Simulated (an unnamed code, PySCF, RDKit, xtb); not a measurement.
# C2H5BSe: from the formula to a structure

Task: start from the formula C2H5BSe, draw up candidate structures, narrow them down in stages, and characterise the one that lies lowest at 600 K.

The funnel: GFN2-xTB relaxations, single points with a density functional, relaxations at PBE0-D3(BJ)/pcseg-1, harmonic vibrations, and a last energy at a higher level. All values are calculated.

5 further runs of the same task are left out: 1 for a known fault of the program, 4 set aside as unsound or not needed.

### 1 Candidates

A program enumerates the bonding patterns with one Lewis structure each (two rings at most, one unusual centre or charged pair), with their diastereomers. O–O, O–halogen and N–halogen bonds and N–N–N chains are not drawn. That gives 95 candidates, of which 3 could not be built in three dimensions.

c009 B1C[Se]C1; c010 B[C@@H]1C[Se]1; c017 CC1=[SeH]B1; c022 B1[C@H]2C[Se@H]12; c026 C=[Se@@]1BC1; c028 C=C=[BH-][SeH2+]; c033 C=B[SeH]=C; c035 B1C=[SeH]C1; c043 BCC#[SeH]; c053 [BH3-][SeH+]C#C; c055 C#[B-][SeH+]C; c068 BCC=[Se]; c076 B1=[SeH]CC1; c085 B[C@@H]1C=[SeH]1; c170 B=[Se]1CC1; c190 B/C=C/[SeH]; c196 B[SeH]1C=C1; c209 C[Se@@H]1B=C1; c212 C[C@@H]1B=[SeH]1; c222 B=[Se](=C)=C; c238 C#[Se]BC; c251 BC(C)=[Se]; c253 C=C1[BH2-][SeH+]1; c265 BC(=C)[SeH]; c267 C[Se@@]1=CB1; c285 B[Se]C=C; c332 C[C@@H]1B[Se]1; c333 B=C(C)[SeH]; c357 CB1C=[SeH]1; c362 B=CC[SeH]; c370 C#[Se@@H]1BC1; c382 B#[SeH]=CC; c384 B=[SeH]C=C; c397 [SeH][C@@H]1BC1; c404 B/C=C\[SeH]; c414 B=C[SeH]=C; c437 B[Se@@]1=CC1; c439 [SeH]B1CC1; c442 BC1=[SeH]C1; c444 C1B2C[SeH]12; and 51 more.

Candidates are built by distance geometry, with a force field where one applies, in up to four conformers (letters a to d). 6 starts with atoms placed at random are added, to find patterns that the rules miss.

### 2 First filter: tight binding

All 101 starts are relaxed the same way. One of them, c825a (enumerated, embedded by distance geometry and UFF), in full:

Contents of start.xyz:

```xyz
9
c825a
C     -1.309941    -1.723584    -1.329951
C      0.235042     1.476351     0.015975
B      0.114627    -1.793015    -2.087100
Se    -0.568361     0.915939    -1.851394
H      0.601616    -2.805018    -2.271548
H      0.602464    -0.761586    -2.367464
H     -1.791472    -0.782068    -1.162631
H     -0.212875     1.590153    -0.950880
H      0.402098     0.466822     0.445422
```

Started as:

```bash
$ xtb start.xyz --gfn 2 --opt
```

Output, cut to the lines that bear on the results:

```text
* xtb version 6.7.1
[...]
          :  # basis functions                  27          :
[...]
          :  # electrons                        22          :
[...]
          :  Hamiltonian                  GFN2-xTB          :
[...]
          :  net charge                          0          :
          :  unpaired electrons                  0          :
[...]
   *** convergence criteria satisfied after 22 iterations ***
[...]
   *** GEOMETRY OPTIMIZATION CONVERGED AFTER 32 ITERATIONS ***
[...]
   *** convergence criteria satisfied after 3 iterations ***
[...]
         ::                     SUMMARY                     ::
         :::::::::::::::::::::::::::::::::::::::::::::::::::::
         :: total energy             -11.133538727650 Eh    ::
         :: gradient norm              0.000828054052 Eh/a0 ::
         :: HOMO-LUMO gap              1.534801006992 eV    ::
         ::.................................................::
         :: SCC energy               -11.263503988291 Eh    ::
         :: -> isotropic ES            0.024468256004 Eh    ::
         :: -> anisotropic ES          0.005525929319 Eh    ::
         :: -> anisotropic XC          0.005211703904 Eh    ::
         :: -> dispersion             -0.005098001604 Eh    ::
         :: repulsion energy           0.129965260641 Eh    ::
         :: add. restraining           0.000000000000 Eh    ::
         :: total charge              -0.000000000000 e     ::
         :::::::::::::::::::::::::::::::::::::::::::::::::::::
[...]
        11        2.0000           -0.3602804              -9.8037 (HOMO)
        12                         -0.3038775              -8.2689 (LUMO)
[...]
     #   Z          covCN         q      C6AA      α(0)
     1   6 C        2.809    -0.136    31.456     9.189
     2   6 C        2.832    -0.117    30.946     9.116
     3   5 B        2.816     0.197    18.308     7.148
     4  34 Se       1.993     0.110   232.080    26.545
     5   1 H        0.939    -0.112     5.992     3.827
     6   1 H        0.938    -0.115     6.097     3.860
     7   1 H        0.926     0.039     2.468     2.457
     8   1 H        0.927     0.065     2.144     2.290
     9   1 H        0.926     0.069     2.102     2.267
[...]
     #   Z sym  total        # sym  WBO       # sym  WBO       # sym  WBO
 ---------------------------------------------------------------------------
     1   6 C    3.881 --     4 Se   1.416     3 B    1.239     7 H    0.949
                             2 C    0.258
     2   6 C    3.942 --     4 Se   1.641     8 H    0.965     9 H    0.954
                             1 C    0.258     3 B    0.117
     3   5 B    3.381 --     1 C    1.239     6 H    0.972     5 H    0.970
                             2 C    0.117
     4  34 Se   3.233 --     2 C    1.641     1 C    1.416
     5   1 H    0.987 --     3 B    0.970
     6   1 H    0.987 --     3 B    0.972
     7   1 H    0.999 --     1 C    0.949
     8   1 H    0.995 --     2 C    0.965
     9   1 H    0.995 --     2 C    0.954
 ---------------------------------------------------------------------------
[...]
molecular dipole:
                 x           y           z       tot (Debye)
 q only:       -0.067       0.749       0.356
   full:       -0.107       0.852       0.458       2.473
molecular quadrupole (traceless):
[...]
          | TOTAL ENERGY              -11.133538727650 Eh   |
          | GRADIENT NORM               0.000828054052 Eh/α |
          | HOMO-LUMO GAP               1.534801006992 eV   |
           -------------------------------------------------
[...]
```

### 3 What the search left

84 of the 101 relaxations converged; 19 ended on a minimum already found. 65 distinct structures remain, the lowest 22 here:

```tsv
label	start	SMILES after	spin	energy (kcal/mol)	note
c611a	drawn	CCB=[Se]	singlet	0.0	
c907a	drawn	B1CC[Se]1	singlet	14.9	
c332a	drawn	C[C@@H]1B[Se]1	singlet	20.1	
c839a	drawn	CB1C[Se]1	singlet	23.5	
c569a	drawn	C=CB[SeH]	singlet	25.7	
c569b	drawn	C=CB[SeH]	singlet	26.1	
c285a	drawn	B[Se]C=C	singlet	26.5	
c974a	drawn	[BH2]1[CH]2[CH2][Se]12 ‡	singlet	29.9	
c502	random	B=[Se].C=C	singlet	31.6	fell apart
c170b	drawn	B=[Se].C=C	singlet	31.6	fell apart
c947a	drawn	[CH2]1[BH]2[CH2][Se]12 ‡	singlet	32.2	
c750a	drawn	[BH2][C]([CH3])[Se] ‡	singlet	32.7	
c791a	drawn	[BH2][C]([CH3])[Se] ‡	singlet	33.2	bonds changed
c068a	drawn	BCC=[Se]	singlet	36.5	
c439a	drawn	[SeH]B1CC1	singlet	36.8	
c009a	drawn	B1C[Se]C1	singlet	37.6	
c190a	drawn	B/C=C/[SeH]	singlet	40.4	
c404a	drawn	B/C=C\[SeH]	singlet	40.7	
c584a	drawn	CBC=[Se]	singlet	41.9	
c620a	drawn	C/C=B/[SeH]	singlet	42.2	
c265a	drawn	BC(=C)[SeH]	singlet	44.2	
c472a	drawn	[CH2][C]1[BH2][SeH]1 ‡	singlet	45.0	bonds changed
```

‡ marks the bonded skeleton alone, with all bonds drawn single: no Lewis structure was assigned that passes a check against the bond lengths.

### 4 Screening with a density functional

A choice of the minima (the low ones first, few conformers of a pattern, up to a cap) and the lowest that fell apart get a single point at r2SCAN-D4/def2-SVP on the tight-binding geometry, and one at HF/STO-3G for comparison. The lowest singlets are also tried as triplets at the same geometry (label ending in t). The first, c611a:

Contents of input.yaml:

```yaml
crystal:
  periodic: [false, false, false]
  atoms:
    - {symbol: C, position_ang: [-0.700067, -0.151068, -0.314656]}
    - {symbol: C, position_ang: [-0.593945, 0.547275, -1.681010]}
    - {symbol: B, position_ang: [0.748901, 0.293650, -2.398018]}
    - {symbol: Se, position_ang: [2.244552, 0.003429, -3.176672]}
    - {symbol: H, position_ang: [-1.666620, 0.053927, 0.139858]}
    - {symbol: H, position_ang: [0.078673, 0.202267, 0.356795]}
    - {symbol: H, position_ang: [-0.592863, -1.227759, -0.424507]}
    - {symbol: H, position_ang: [-0.745865, 1.621413, -1.533375]}
    - {symbol: H, position_ang: [-1.425214, 0.208792, -2.307344]}
basis:
  gaussian:
    orbitals: def2-SVP
hamiltonian:
  xc: r2scan
  dispersion: d4
scf:
  lower_state_search: "off"
```

Started as:

```bash
$ dft run input.yaml --threads 2 --pin off --max-ram 4350MiB --events-out events.jsonl --progress --plain --runs-dir runs
```

Output, cut to the lines that bear on the results:

```text
Warning: RAYON_NUM_THREADS=2 ignored (pool sized by the plan → 2); use --threads N
Functional definition: r2SCAN
  name "r2SCAN"
[...]
1106 factors; their error is unknown
[...]
mean field -68170.15491457 eV, -2505.2069857199 hartree, gradient 8.0e-6 eV, S^2 0.000000; 0 other end points of the search recorded, 0 dependent functions left out
reference -68170.15492366 eV, -2505.2069860537 hartree; 28, 28 occupied and 71, 71 virtual orbitals, 1106 factors
Total energy: -68170.19742803 eV, -2505.2085480606 hartree
Checks for a lower state left out: stability, starts, cluster_reference, orbital_swaps, neighbouring_geometries, increment
```

Wall time 0.9 s (2 threads of Intel Xeon Platinum 8488C (Sapphire Rapids), shared host).

Relative energies in kcal/mol, each column from its lowest structure that stays in one piece:

```tsv
label	SMILES	spin	GFN2-xTB	HF/STO-3G	r2SCAN-D4/def2-SVP
c611a	CCB=[Se]	singlet	0.0	0.0	0.0
c839a	CB1C[Se]1	singlet	23.5	18.0	12.4
c907a	B1CC[Se]1	singlet	14.9	7.6	19.2
c332a	C[C@@H]1B[Se]1	singlet	20.1	29.0	24.3
c502	B=[Se].C=C	singlet	31.6	66.1	45.4
c611at	CCB=[Se]	triplet	–	–	99.5
c839at	CB1C[Se]1	triplet	–	–	104.5
c907at	B1CC[Se]1	triplet	–	–	115.8
```

### 5 Refinement at PBE0-D3(BJ)/pcseg-1

3 candidates are relaxed at PBE0-D3(BJ)/pcseg-1 (chosen among the lowest in one piece). The first, c611a:

input.yaml: that of step 4 with these lines changed.

```diff
@@ -14,7 +14,9 @@
   gaussian:
-    orbitals: def2-SVP
-hamiltonian:
-  xc: r2scan
-  dispersion: d4
+    orbitals: pcseg-1.json
 scf:
   lower_state_search: "off"
+hamiltonian:
+  xc: {name: PBE0}
+  dispersion: d3bj
+relax:
+  f_tol: 0.003
```

The basis set pcseg-1 is read from a file made from the Basis Set Exchange's data (not shown).

Started as:

```bash
$ dft run input.yaml --threads 2 --pin off --max-ram 4350MiB --events-out events.jsonl --progress --plain --runs-dir runs
```

Output, cut to the lines that bear on the results:

```text
Warning: RAYON_NUM_THREADS=2 ignored (pool sized by the plan → 2); use --threads N
[...]
Functional definition: PBE0
  name "PBE0"
[...]
1038 factors; integrals over basis functions are off by at most 3.8e-4 eV
[...]
mean field -68162.71718751 eV, -2504.9336542920 hartree, gradient 3.5e-6 eV, S^2 0.000000; 0 other end points of the search recorded, 0 dependent functions left out
[...]
reference -68162.71721158 eV, -2504.9336551763 hartree; 28, 28 occupied and 66, 66 virtual orbitals, 1038 factors
relax step   1: F+E_penalty+E_count = -68162.87753180 eV  Δ(F+E_penalty+E_count) = +0.000e0 eV  max|allowed force component| = 1.490e0 eV/Å  Δτ_max = 0.0000 Å  (15 SCF iters, accepted)
[...]
relax step   5: F+E_penalty+E_count = -68162.91733775 eV  Δ(F+E_penalty+E_count) = -3.035e-5 eV  max|allowed force component| = 8.052e-3 eV/Å  Δτ_max = 0.0087 Å  (21 SCF iters, accepted)
[...]
Atom 0 at    -0.705036    -0.153333    -0.305836 Å, force    -0.001010     0.000446     0.000104 eV/Å
Atom 1 at    -0.591988     0.537562    -1.667647 Å, force     0.000307     0.000267    -0.000833 eV/Å
Atom 2 at     0.733468     0.301305    -2.393739 Å, force    -0.000295    -0.000236     0.000694 eV/Å
Atom 3 at     2.248846     0.023701    -3.210273 Å, force    -0.000862     0.000214     0.000414 eV/Å
Atom 4 at    -1.676817     0.059110     0.154354 Å, force     0.000359    -0.000209     0.000148 eV/Å
Atom 5 at     0.074900     0.190708     0.382487 Å, force     0.000339    -0.000158    -0.000283 eV/Å
Atom 6 at    -0.608763    -1.240640    -0.400426 Å, force     0.000374     0.000038    -0.000191 eV/Å
Atom 7 at    -0.724760     1.625669    -1.561148 Å, force     0.000360    -0.000227    -0.000056 eV/Å
Atom 8 at    -1.402298     0.207844    -2.336702 Å, force     0.000428    -0.000135     0.000004 eV/Å
Dipole moment:    -0.486697     0.076773     0.284870 e Å
Checks for a lower state left out: stability, starts, cluster_reference, orbital_swaps, neighbouring_geometries, increment
```

Run time: 9 s. Hardware: 2 threads of Intel Xeon Platinum 8488C (Sapphire Rapids), shared host.

Energy change by step (eV): 0.0000, -0.0355, -0.0396, -0.0398, -0.0398, -0.0398.

After the run. Bond lengths: C1–C2 1.531 Å, C2–B3 1.530 Å, B3–Se4 1.744 Å, C1–H5 1.096 Å, C1–H6 1.096 Å, C1–H7 1.096 Å, C2–H8 1.101 Å, C2–H9 1.101 Å. Some angles: C1–C2–B3 114.6°, C2–B3–Se4 179.5°, C1–C2–H8 110.5°, C1–C2–H9 110.5°, B3–C2–H8 107.6°, B3–C2–H9 107.6°, C2–C1–H5 110.6°, C2–C1–H6 111.4°, C2–C1–H7 111.4°, H8–C2–H9 105.4°.

### 6 After refinement

```tsv
label	spin	r2SCAN-D4/def2-SVP (kcal/mol)	PBE0-D3(BJ)/pcseg-1, relaxed (kcal/mol)	time
c611a	singlet	0.0	0.0	9 s
c839a	singlet	12.4	13.1	23 s
c907a	singlet	19.2	18.0	9 s
```

c611a: Bond lengths: C1–C2 1.531 Å, C2–B3 1.530 Å, B3–Se4 1.744 Å, C1–H5 1.096 Å, C1–H6 1.096 Å, C1–H7 1.096 Å, C2–H8 1.101 Å, C2–H9 1.101 Å. Some angles: C1–C2–B3 114.6°, C2–B3–Se4 179.5°, C1–C2–H8 110.5°, C1–C2–H9 110.5°, B3–C2–H8 107.6°, B3–C2–H9 107.6°, C2–C1–H5 110.6°, C2–C1–H6 111.4°, C2–C1–H7 111.4°, H8–C2–H9 105.4°.

c839a: Bond lengths: C1–B3 1.542 Å, C2–B3 1.530 Å, C2–Se4 2.039 Å, B3–Se4 1.902 Å, C1–H5 1.100 Å, C1–H6 1.100 Å, C1–H7 1.094 Å, C2–H8 1.092 Å, C2–H9 1.092 Å. Some angles: C1–B3–C2 145.0°, C1–B3–Se4 143.0°, C2–B3–Se4 72.0°, B3–C2–Se4 62.5°, C2–Se4–B3 45.5°, B3–C1–H5 109.6°, B3–C1–H6 109.6°, B3–C1–H7 114.0°, B3–C2–H8 121.7°, B3–C2–H9 121.7°.

c907a: Bond lengths: C1–C2 1.538 Å, C1–B3 1.572 Å, C2–Se4 2.002 Å, B3–Se4 1.929 Å, B3–H5 1.196 Å, C1–H6 1.101 Å, C1–H7 1.101 Å, C2–H8 1.094 Å, C2–H9 1.094 Å. Some angles: C1–C2–Se4 94.3°, C2–C1–B3 97.0°, C1–B3–Se4 96.1°, C2–Se4–B3 72.6°, C1–C2–H8 115.7°, C1–C2–H9 115.7°, Se4–C2–H8 110.4°, Se4–C2–H9 110.4°, C2–C1–H6 113.2°, C2–C1–H7 113.2°.

### 7 Vibrations and thermal terms

The lowest few in one piece go on as finalists. Harmonic vibrations at PBE0-D3(BJ)/pcseg-1 test each finalist and give the zero-point energy and the thermal terms. The first, c611a:

Contents of input.yaml:

```yaml
crystal:
  periodic: [false, false, false]
  atoms:
    - symbol: C
      position_ang: [-0.705036, -0.153333, -0.305836]
    - symbol: C
      position_ang: [-0.591988, 0.537562, -1.667647]
    - symbol: B
      position_ang: [0.733468, 0.301305, -2.393739]
    - symbol: Se
      position_ang: [2.248846, 0.023701, -3.210273]
    - symbol: H
      position_ang: [-1.676817, 0.059110, 0.154354]
    - symbol: H
      position_ang: [0.074900, 0.190708, 0.382487]
    - symbol: H
      position_ang: [-0.608763, -1.240640, -0.400426]
    - symbol: H
      position_ang: [-0.724760, 1.625669, -1.561148]
    - symbol: H
      position_ang: [-1.402298, 0.207844, -2.336702]
basis:
  gaussian:
    orbitals: pcseg-1.json
hamiltonian:
  xc: {name: PBE0}
  dispersion: d3bj
scf:
  lower_state_search: off
phonons: {}
```

The basis set pcseg-1 is read from a file made from the Basis Set Exchange's data (not shown).

Started as:

```bash
$ dft run input.yaml --threads 2 --pin off --max-ram 4350MiB --events-out events.jsonl --progress --plain --runs-dir runs
```

Output, cut to the lines that bear on the results:

```text
Warning: RAYON_NUM_THREADS=2 ignored (pool sized by the plan → 2); use --threads N
[... 2 set-up lines as earlier in the session ...]
[...]
1038 factors; integrals over basis functions are off by at most 4.2e-4 eV
[...]
mean field -68162.75787081 eV, -2504.9351493756 hartree, gradient 3.8e-6 eV, S^2 0.000000; 0 other end points of the search recorded, 0 dependent functions left out
[...]
reference -68162.75789495 eV, -2504.9351502629 hartree; 28, 28 occupied and 66, 66 virtual orbitals, 1038 factors
[...]
1038 factors; integrals over basis functions are off by at most 4.2e-4 eV
mean field -68162.75767920 eV, -2504.9351423341 hartree, gradient 1.3e-6 eV, S^2 0.000000; 0 other end points of the search recorded, 0 dependent functions left out
[...]
reference -68162.75770335 eV, -2504.9351432214 hartree; 28, 28 occupied and 66, 66 virtual orbitals, 1038 factors
[...]
Atom 2 at     0.733468     0.301305    -2.393739 Å, force    -0.000317    -0.000233     0.000705 eV/Å
Atom 3 at     2.248846     0.023701    -3.210273 Å, force    -0.000847     0.000212     0.000404 eV/Å
Atom 4 at    -1.676817     0.059110     0.154354 Å, force     0.000350    -0.000208     0.000155 eV/Å
Atom 5 at     0.074900     0.190708     0.382487 Å, force     0.000334    -0.000159    -0.000275 eV/Å
Atom 6 at    -0.608763    -1.240640    -0.400426 Å, force     0.000372     0.000019    -0.000187 eV/Å
Atom 7 at    -0.724760     1.625669    -1.561148 Å, force     0.000357    -0.000230    -0.000058 eV/Å
Atom 8 at    -1.402298     0.207844    -2.336702 Å, force     0.000441    -0.000128     0.000015 eV/Å
Dipole moment:    -0.486696     0.076773     0.284869 e Å
Vibrations: 129.47 185.01 320.98 437.43 586.43 729.90 983.91 993.51 1047.87 1223.26 1252.44 1406.17 1411.65 1432.69 1495.92 1497.25 3050.58 3073.19 3097.38 3164.95 3170.69 cm⁻¹, zero-point energy 1.902580 eV
Checks for a lower state left out: stability, starts, cluster_reference, orbital_swaps, neighbouring_geometries, increment
```

Run time: 67 s. Hardware: 2 threads of Intel Xeon Platinum 8488C (Sapphire Rapids), shared host.

### 8 Zero-point energy and free-energy terms

At 600 K and 1 atm, ideal gas, rigid rotor and harmonic oscillator:

```tsv
label	SMILES	spin	point group	lowest mode (cm⁻¹)	zero-point (kcal/mol)	G − E (kcal/mol)
c611a	CCB=[Se]	singlet	Cs	129	43.9	0.3
c839a	CB1C[Se]1	singlet	Cs	62	42.2	-2.2
c907a	B1CC[Se]1	singlet	Cs	134	42.6	0.7
```

### 9 Last filter: a higher level

Each finalist gets a single point at CCSD(T)/def2-SVP + MP2/def2-TZVPP - MP2/def2-SVP.

c611a, CCSD(T)/def2-SVP:

Contents of input.yaml:

```yaml
crystal:
  periodic: [false, false, false]
  atoms:
    - {symbol: C, position_ang: [-0.705036, -0.153333, -0.305836]}
    - {symbol: C, position_ang: [-0.591988, 0.537562, -1.667647]}
    - {symbol: B, position_ang: [0.733468, 0.301305, -2.393739]}
    - {symbol: Se, position_ang: [2.248846, 0.023701, -3.210273]}
    - {symbol: H, position_ang: [-1.676817, 0.059110, 0.154354]}
    - {symbol: H, position_ang: [0.074900, 0.190708, 0.382487]}
    - {symbol: H, position_ang: [-0.608763, -1.240640, -0.400426]}
    - {symbol: H, position_ang: [-0.724760, 1.625669, -1.561148]}
    - {symbol: H, position_ang: [-1.402298, 0.207844, -2.336702]}
basis:
  gaussian: {orbitals: def2-SVP}
correlation: {method: ccsd_t, frozen_orbitals: {Se: 9, H: 0, C: 1, B: 1}}
```

Started as:

```bash
$ dft run input.yaml --threads 2 --pin off --max-ram 4350MiB --events-out events.jsonl --progress --plain --runs-dir runs
```

Output, cut to the lines that bear on the results:

```text
Warning: RAYON_NUM_THREADS=2 ignored (pool sized by the plan → 2); use --threads N
Functional definition: HF
  name "HF"
[...]
1006 factors; integrals over basis functions are off by at most 1.1e-3 eV
[...]
mean field -68105.57626109 eV, -2502.8337639776 hartree, gradient 2.2e-6 eV, S^2 0.000000; 0 other end points of the search recorded, 0 dependent functions left out
12 core orbitals not correlated: weight in the atoms' cores, before any rotation towards them, 1.000 or more for the frozen orbitals, at most 0.000 for the correlated occupied ones
reference -68105.57626109 eV, -2502.8337639776 hartree; 16, 16 occupied and 71, 71 virtual orbitals, 1006 factors
second order -16.21899071 eV of doubles, -0.00000000 eV of singles
cycle   1  -16.58158571 eV  change   -3.6e-1 eV  update   1.1e-1
[...]
cycle   9  -17.13256198 eV  change    1.2e-5 eV  update   1.1e-5
perturbative correction -0.60121233 eV, -0.0220941456 hartree
Total energy: -68123.31003540 eV, -2503.4854681631 hartree
```

It took 4.8 s on 2 threads of Intel Xeon Platinum 8488C (Sapphire Rapids), shared host.

### 10 c611a at MP2/def2-TZVPP

Contents of input.yaml:

```yaml
crystal:
  periodic: [false, false, false]
  atoms:
    - symbol: C
      position_ang: [-0.705036, -0.153333, -0.305836]
    - symbol: C
      position_ang: [-0.591988, 0.537562, -1.667647]
    - symbol: B
      position_ang: [0.733468, 0.301305, -2.393739]
    - symbol: Se
      position_ang: [2.248846, 0.023701, -3.210273]
    - symbol: H
      position_ang: [-1.676817, 0.059110, 0.154354]
    - symbol: H
      position_ang: [0.074900, 0.190708, 0.382487]
    - symbol: H
      position_ang: [-0.608763, -1.240640, -0.400426]
    - symbol: H
      position_ang: [-0.724760, 1.625669, -1.561148]
    - symbol: H
      position_ang: [-1.402298, 0.207844, -2.336702]
basis:
  gaussian:
    orbitals: def2-TZVPP
correlation:
  method: mp2
  frozen_orbitals: {Se: 9, H: 0, C: 1, B: 1}
```

Started as:

```bash
$ dft run input.yaml --threads 2 --pin off --max-ram 4350MiB --events-out events.jsonl --progress --plain --runs-dir runs
```

Output:

```text
Warning: RAYON_NUM_THREADS=2 ignored (pool sized by the plan → 2); use --threads N
[... 2 set-up lines as earlier in the session ...]
  exchange = exact_x
  correlation = 0
1273 factors; integrals over basis functions are off by at most 1.1e-3 eV
mean field evaluation 1: about -68114.2458 eV, gradient 2.8e1 eV
mean field evaluation 2: about -68114.3972 eV, gradient 2.8e1 eV
mean field evaluation 4: about -68116.6390 eV, gradient 3.2e0 eV
mean field evaluation 8: about -68116.6766 eV, gradient 2.6e-1 eV
mean field -68116.67689600 eV, -2503.2417047861 hartree, gradient 1.9e-6 eV, S^2 0.000000; 0 other end points of the search recorded, 0 dependent functions left out
12 core orbitals not correlated: weight in the atoms' cores, before any rotation towards them, 1.000 or more for the frozen orbitals, at most 0.000 for the correlated occupied ones
reference -68116.67689600 eV, -2503.2417047861 hartree; 16, 16 occupied and 183, 183 virtual orbitals, 1273 factors
second order -19.22390992 eV of doubles, -0.00000000 eV of singles
Total energy: -68135.90080592 eV, -2503.9481704453 hartree
```

Wall time 3.3 s (2 threads of Intel Xeon Platinum 8488C (Sapphire Rapids), shared host).

(Part 1 of 2 ends here.)
